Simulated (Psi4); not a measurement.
**wB97M-V/def2-SVP (core potential) run of InCNClF (SMILES N#[C][In]([F])[Cl])**

Aim: the energy change on altering one bond length of InCNClF at wB97M-V/def2-SVP (core potential), from 2 runs. 

Program for the calculation: Psi4 1.11.

8 further runs of the same task are left out: 6 that didn't finish, 2 set aside as unsound or not needed.

## (1) The molecule

The species is InCNClF (5 atoms), meant as a singlet with charge 0. SMILES: `N#[C][In]([F])[Cl]`. The shape is that of a PBE0-D4/def2-TZVP optimisation.

Bond lengths: N1–C2 1.152 Å, C2–In3 2.082 Å, In3–F4 1.924 Å, In3–Cl5 2.280 Å. Angles: N1–C2–In3 178.9°, C2–In3–F4 118.2°, C2–In3–Cl5 125.8°, F4–In3–Cl5 115.9°.

## (2) A single-point energy at wB97M-V/def2-SVP (core potential)

File cclfinn.dat:

```
memory 2.2 GB

molecule system {
  0 1
  N     -1.392600     1.451400     1.648800
  C     -0.781900     0.784400     0.934900
  In     0.330400    -0.389600    -0.376400
  F      0.434400    -2.280900    -0.039700
  Cl     1.459700     0.361000    -2.209100
  symmetry c1
  no_reorient
  no_com
}

set basis def2-SVP
set puream true
set e_convergence 1e-09
set d_convergence 1e-08
set scf_type pk
set dft_radial_points 99
set dft_spherical_points 590

E = energy("wb97m-v")
```

The run is started by

```
psi4 -n 1 cclfinn.dat cclfinn.out
```

cclfinn.out:

```text
[...]
    !!!  WARNING: ECP capability is in beta. Please check occupations closely.  !!!
[...]
  Running in c1 symmetry.
[...]
  Nuclear repulsion =  275.341192797407359
[...]
  Multiplicity = 1
[...]
  Nalpha       = 30
  Nbeta        = 30
[...]
    Number of basis functions: 86
[...]
   @RKS iter   1:  -842.50922668004955   -1.79119e+00   6.74793e-03 ADIIS/DIIS
[...]
   @RKS iter  13:  -842.66921498197166   -3.75167e-12   5.32102e-09 DIIS
[...]
    Orbital Energies [Eh]
    ---------------------
    Doubly Occupied:
       1A   -101.861242     2A    -24.875995     3A    -14.548504
       4A    -10.409872     5A     -9.661265     6A     -7.371234
       7A     -7.365264     8A     -7.364605     9A     -4.905614
      10A     -3.306278    11A     -3.297732    12A     -3.295762
      13A     -1.243619    14A     -1.042374    15A     -0.996113
      16A     -0.970925    17A     -0.967264    18A     -0.965429
      19A     -0.957508    20A     -0.918791    21A     -0.638430
      22A     -0.544720    23A     -0.508658    24A     -0.501950
      25A     -0.494646    26A     -0.474339    27A     -0.472294
      28A     -0.466352    29A     -0.446652    30A     -0.440514
[...]
  @RKS Final Energy:  -842.66921498197166
   => Energetics <=
    Nuclear Repulsion Energy =            275.3411927974073592
    One-Electron Energy =               -1782.5078499003097932
    Two-Electron Energy =                 714.2396746857733660
    DFT Exchange-Correlation Energy =     -49.9831207716350008
    Empirical Dispersion Energy =           0.0000000000000000
    VV10 Nonlocal Energy =                  0.2408882067924307
    Total Energy =                       -842.6692149819716633
[...]
 Multipole Moments:
 ------------------------------------------------------------------------------------
     Multipole            Electronic (a.u.)      Nuclear  (a.u.)        Total (a.u.)
 ------------------------------------------------------------------------------------
 L = 1.  Multiply by 2.5417464519 to convert [e a0] to [Debye]
 Dipole X            :        -39.7863572           40.1062245            0.3198673
 Dipole Y            :         14.5934241          -14.5631744            0.0302497
 Dipole Z            :         53.6982691          -54.1697553           -0.4714861
 Magnitude           :                                                    0.5705518
[...]
```

Run time: 49 s. Hardware: 1 thread of Intel Xeon 6975P-C (Granite Rapids), shared host; peak memory 0.96 GiB.

## (3) The distorted shape at the same level

File run.py:

```python
import psi4

psi4.set_memory(2200000000)
psi4.set_num_threads(1)
psi4.set_output_file('psi4.out', False)

m = psi4.geometry("""
N     -2.97782854     3.12086002     3.52047851
C     -1.47757686     1.48230117     1.76670495
In     0.62436551    -0.73623730    -0.71129291
F      0.82089703    -4.31027632    -0.07502213
Cl     2.75843322     0.68219113    -4.17459398
units au
symmetry c1
""")

options = {'reference': 'rks', 'puream': True, 'e_convergence': 1e-09, 'd_convergence': 1e-08, 'scf_type': 'pk', 'dft_radial_points': 99, 'dft_spherical_points': 590}
psi4.set_options(options)

e_tot, wfn = psi4.energy('wb97m-v/def2-SVP', return_wfn=True)
print(f'total energy {e_tot:.8f} hartree = {e_tot * 27.211386:.5f} eV')
```

The run is started by

```
python run.py
```

psi4.out:

```text
[...]
    !!!  WARNING: ECP capability is in beta. Please check occupations closely.  !!!
[...]
  Running in c1 symmetry.
[...]
  Nuclear repulsion =  267.285799175865236
[...]
  Multiplicity = 1
[...]
  Nalpha       = 30
  Nbeta        = 30
[...]
    Number of basis functions: 86
[...]
   @RKS iter   1:  -842.39560438562182   -2.17843e+00   6.31078e-03 DIIS/ADIIS
[...]
   @RKS iter  14:  -842.52781636000111   -1.11413e-11   7.65998e-09 DIIS
[...]
    Orbital Energies [Eh]
    ---------------------
    Doubly Occupied:
       1A   -101.862613     2A    -24.877452     3A    -14.620523
       4A    -10.480611     5A     -9.662607     6A     -7.372647
       7A     -7.366558     8A     -7.365923     9A     -4.907785
      10A     -3.308141    11A     -3.300184    12A     -3.298030
      13A     -1.244880    14A     -0.998028    15A     -0.977322
      16A     -0.969365    17A     -0.967382    18A     -0.959727
      19A     -0.927169    20A     -0.920202    21A     -0.670388
      22A     -0.559329    23A     -0.508720    24A     -0.502431
      25A     -0.495407    26A     -0.463192    27A     -0.448991
      28A     -0.440654    29A     -0.412027    30A     -0.410301
[...]
  @RKS Final Energy:  -842.52781636000111
   => Energetics <=
    Nuclear Repulsion Energy =            267.2857991758652361
    One-Electron Energy =               -1766.2640076114703334
    Two-Electron Energy =                 705.9854260374911519
    DFT Exchange-Correlation Energy =     -49.7758663313668706
    Empirical Dispersion Energy =           0.0000000000000000
    VV10 Nonlocal Energy =                  0.2408323694797824
    Total Energy =                       -842.5278163600011112
[...]
 Multipole Moments:
 ------------------------------------------------------------------------------------
     Multipole            Electronic (a.u.)      Nuclear  (a.u.)        Total (a.u.)
 ------------------------------------------------------------------------------------
 L = 1.  Multiply by 2.5417464519 to convert [e a0] to [Debye]
 Dipole X            :          0.9335204           -0.6087164            0.3248040
 Dipole Y            :        -13.0370958           13.0659372            0.0288414
 Dipole Z            :          2.0152524           -2.4935464           -0.4782940
 Magnitude           :                                                    0.5788736
[...]
```

On the terminal:

```text
total energy -842.52781636 hartree = -22926.34963 eV
```

It took 47 s on 1 thread of Intel Xeon 6975P-C (Granite Rapids), shared host; peak memory 1.5 GiB.

## (4) Summary of results

Level: wB97M-V/def2-SVP (core potential).

```
                                                         quantity          value
                                        first shape: total energy  -842.66921 Eh
                                       first shape: dipole moment         1.45 D
                                         first shape: HOMO energy      -11.99 eV
                                         first shape: LUMO energy       -0.72 eV
                                       first shape: HOMO–LUMO gap       11.27 eV
                                    distorted shape: total energy  -842.52782 Eh
                                   distorted shape: dipole moment         1.47 D
                                     distorted shape: HOMO energy      -11.16 eV
                                     distorted shape: LUMO energy       -1.34 eV
                                   distorted shape: HOMO–LUMO gap        9.82 eV
energy change with the N1–C2 bond stretched from 1.152 to 1.498 Å       3.848 eV
```

With the N1–C2 bond stretched from 1.152 to 1.498 Å the energy rises by 3.85 eV (89 kcal/mol). The first shape isn't relaxed at this level, so the change isn't measured from a minimum.
